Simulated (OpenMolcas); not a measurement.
# C, step by step

Aim: a series of 9 runs (UHF/def2-SVP, CASSCF(4,4)/def2-SVP, CASPT2(4,4)/def2-SVP, CASPT2[IPEA 0](4,4)/def2-SVP, SC-NEVPT2(4,4)/def2-SVP, PC-NEVPT2(4,4)/def2-SVP, MC-PDFT[tPBE](4,4)/def2-SVP, MC-PDFT[ftPBE](4,4)/def2-SVP, and more) of C. 

The calculation is run with OpenMolcas 26.06.

52 further runs of the same task are left out: 52 set aside as unsound or not needed.

## Step 1: A single-point energy at UHF/def2-SVP (run 1)

Input file step1.inp:

```
&gateway
 baslib=$CurrDir
 coord
 1
 angstrom
 C        0.000000       0.000000       0.000000
 basis=def2-SVP
 group=NoSym

&seward

&scf
 uhf
 spin=3
 prorbitals=1 1
```

The basis set def2-SVP is read from a file made from the Basis Set Exchange's data (not shown).

Started as:

```console
$ export MOLCAS_MEM=1860
$ pymolcas step1.inp > step1.log
```

Output:

```text
--- Start Module: gateway ---
[...]
--- Stop Module: gateway /rc=_RC_ALL_IS_WELL_ ---
--- Start Module: seward ---
[...]
      Basis functions           14
--- Stop Module: seward /rc=_RC_ALL_IS_WELL_ ---
--- Start Module: scf ---
[...]
       Convergence after  19 Iterations
[...]
::    Total SCF energy                                -37.6452298613
[...]
      Total spin, S                                     1.0021931278
[...]
      Total electronic charge=    6.000000
      Total            charge=   -0.000000
[...]
      Dipole Moment (debye):
      Origin of the operator (angstrom)=    0.0000    0.0000    0.0000
                   X= -6.5521E-17               Y=  8.5530E-16               Z= -7.7905E-16           Total=  1.1588E-15
      Quadrupole Moment (debye*angstrom):
[...]
--- Stop Module: scf /rc=_RC_ALL_IS_WELL_ ---
[...]
```

It took 1.9 s on 1 thread of Intel Xeon Platinum 8488C (Sapphire Rapids), shared host; peak memory 0.37 GiB.

## Step 2: The C atom: the energy at CASSCF(4,4)/def2-SVP (run 2)

Input file step2.inp:

```
* C CASSCF

&GATEWAY
  BasLib
  $CurrDir
  Coord
  1
  angstrom
  C        0.000000       0.000000       0.000000
  Basis
  def2-SVP
  Group
  NoSym

&SEWARD

&RASSCF
  FileOrb
  $CurrDir/step1.UnaOrb
  Spin
  3
  Nactel
  4 0 0
  Inactive
  1
  Ras2
  4
  OrbListing
  Few
  OrbAppear
  Compact
```

The basis set def2-SVP is read from a file made from the Basis Set Exchange's data (not shown).

Started as:

```console
$ export MOLCAS_MEM=1860
$ pymolcas step2.inp > step2.log
```

Output:

```text
--- Start Module: gateway ---
[...]
--- Stop Module: gateway /rc=_RC_ALL_IS_WELL_ ---
--- Start Module: seward ---
[...]
      Basis functions           14
--- Stop Module: seward /rc=_RC_ALL_IS_WELL_ ---
--- Start Module: rasscf ---
[...]
      Number of active orbitals                  4
[...]
      Spin quantum number                      1.0
[...]
      Active orbitals                            4
[...]
      Number of CSFs                            15
[...]
      Number of root(s) required                 1
[...]
      Convergence after  8 iterations
[...]
      printout of CI-coefficients larger than  0.05 for root  1
      energy=     -37.650001
      conf/sym  1111     Coeff  Weight
             1  2uu0   0.99691 0.99383
             6  uduu   0.05191 0.00269
      Natural orbitals and occupation numbers for root  1
      sym 1:   1.993057   1.000000   1.000000   0.006943
      ************************************************************************************************************************
      *                                                    Final results                                                     *
[...]
::    RASSCF root number  1 Total energy:    -37.65000091
[...]
      Total electronic charge=    6.000000
      Total            charge=   -0.000000
[...]
      Dipole Moment (debye):
      Origin of the operator (angstrom)=    0.0000    0.0000    0.0000
                   X=  4.5459E-14               Y=  7.0603E-15               Z=  5.5406E-14           Total=  7.2016E-14
      Quadrupole Moment (debye*angstrom):
[...]
--- Stop Module: rasscf /rc=_RC_ALL_IS_WELL_ ---
[...]
```

It took 1.8 s on 1 thread of Intel Xeon Platinum 8488C (Sapphire Rapids), shared host; peak memory 0.37 GiB.

Runs 3 to 8 aren't shown in full; the table further down has their settings and results.

## Step 3: The C atom: a single-point energy at MRCI(4,4)/def2-SVP (run 9)

Input file step9.input:

```
* C MRCI
&gateway
baslib
$CurrDir
coord
1
angstrom
C        0.000000       0.000000       0.000000
basis
def2-SVP
group
NoSym
&seward
&rasscf
fileorb
$CurrDir/step2.RasOrb
spin
3
nactel
4 0 0
inactive
1
ras2
4
orblisting
Few
orbappear
Compact
&motra
lumorb
frozen
1
&guga
electrons
4
spin
3
inactive
0
active
4
ciall
1
&mrci
sdci
```

The basis set def2-SVP is read from a file made from the Basis Set Exchange's data (not shown).

Started as:

```console
$ export MOLCAS_MEM=1860
$ pymolcas step9.input > step9.log
```

Output:

```text
--- Start Module: gateway ---
[...]
--- Stop Module: gateway /rc=_RC_ALL_IS_WELL_ ---
[...]
      Basis functions           14
[...]
      Number of active orbitals                  4
[...]
      Spin quantum number                      1.0
[...]
      Active orbitals                            4
[...]
      Number of CSFs                            15
[...]
      Number of root(s) required                 1
[...]
      Convergence after  4 iterations
[...]
      printout of CI-coefficients larger than  0.05 for root  1
      energy=     -37.650001
      conf/sym  1111     Coeff  Weight
             1  2uu0   0.99691 0.99383
             6  uduu   0.05191 0.00269
      Natural orbitals and occupation numbers for root  1
      sym 1:   1.993057   1.000000   1.000000   0.006943
      ************************************************************************************************************************
      *                                                    Final results                                                     *
[...]
::    RASSCF root number  1 Total energy:    -37.65000091
[...]
      Dipole Moment (debye):
      Origin of the operator (angstrom)=    0.0000    0.0000    0.0000
                   X=  4.9102E-14               Y=  3.6443E-15               Z=  5.9281E-14           Total=  7.7062E-14
      Quadrupole Moment (debye*angstrom):
[...]
--- Start Module: guga ---
[...]
--- Start Module: mrci ---
[...]
       (But an ACPF correction will be computed)
       USE THE DEFAULT ACPF G-VALUE GFAC=  0.50000000000000000
[...]
                      CI ENERGY:   -37.71468182
[...]
                ACPF CORRECTION:    -0.00130240
[...]
      Total electronic charge=    6.000000
      Total            charge=   -0.000000
[...]
     ACPF CORRECTION:     -0.00130240
[...]
  CI State   1     Total energy:    -37.71468182     QDav:     -0.00265834     QACPF:     -0.00130240
[...]
```

Run time: 1.9 s. Hardware: 1 thread of Intel Xeon Platinum 8488C (Sapphire Rapids), shared host; peak memory 0.37 GiB.

## Step 4: The series

| run | level | active rule | inactive | energy (Eh) | dipole moment (D) of the reference | wall time |
| --- | --- | --- | --- | --- | --- | --- |
| 1 | UHF/def2-SVP | – | – | -37.645230 | 0.00 | 1.9 s |
| 2 | CASSCF(4,4)/def2-SVP | full valence | 1 | -37.650001 | 0.00 | 1.8 s |
| 3 | CASPT2(4,4)/def2-SVP | full valence | 1 | -37.697767 | 0.00 | 1.8 s |
| 4 | CASPT2[IPEA 0](4,4)/def2-SVP | full valence | 1 | -37.701376 | 0.00 | 2 s |
| 5 | SC-NEVPT2(4,4)/def2-SVP | full valence | 1 | -37.692060 | 0.00 | 1.9 s |
| 6 | PC-NEVPT2(4,4)/def2-SVP | full valence | 1 | -37.692270 | 0.00 | 1.9 s |
| 7 | MC-PDFT[tPBE](4,4)/def2-SVP | full valence | 1 | -37.747075 | 0.00 | 2 s |
| 8 | MC-PDFT[ftPBE](4,4)/def2-SVP | full valence | 1 | -37.760563 | 0.00 | 2 s |
| 9 | MRCI(4,4)/def2-SVP | full valence | 1 | -37.714682 | 0.00 | 1.9 s |

## Step 5: What came out

| quantity | value |
| --- | --- |
| C atom, run 9: total energy | -37.71468 Eh |
| C atom, run 9: dipole moment (CASSCF density) | 0.00 D |

Below the UHF energy at the same shape and in the same basis (def2-SVP): CASSCF(4,4) -4.8 mEh; CASPT2(4,4) -52.5 mEh; CASPT2[IPEA 0](4,4) -56.1 mEh; SC-NEVPT2(4,4) -46.8 mEh; PC-NEVPT2(4,4) -47.0 mEh; MRCI(4,4) -69.5 mEh. Active-space methods hold only the correlation inside their space unless a perturbation or CI step follows. All runs together took 17 s, the longest 2 s.
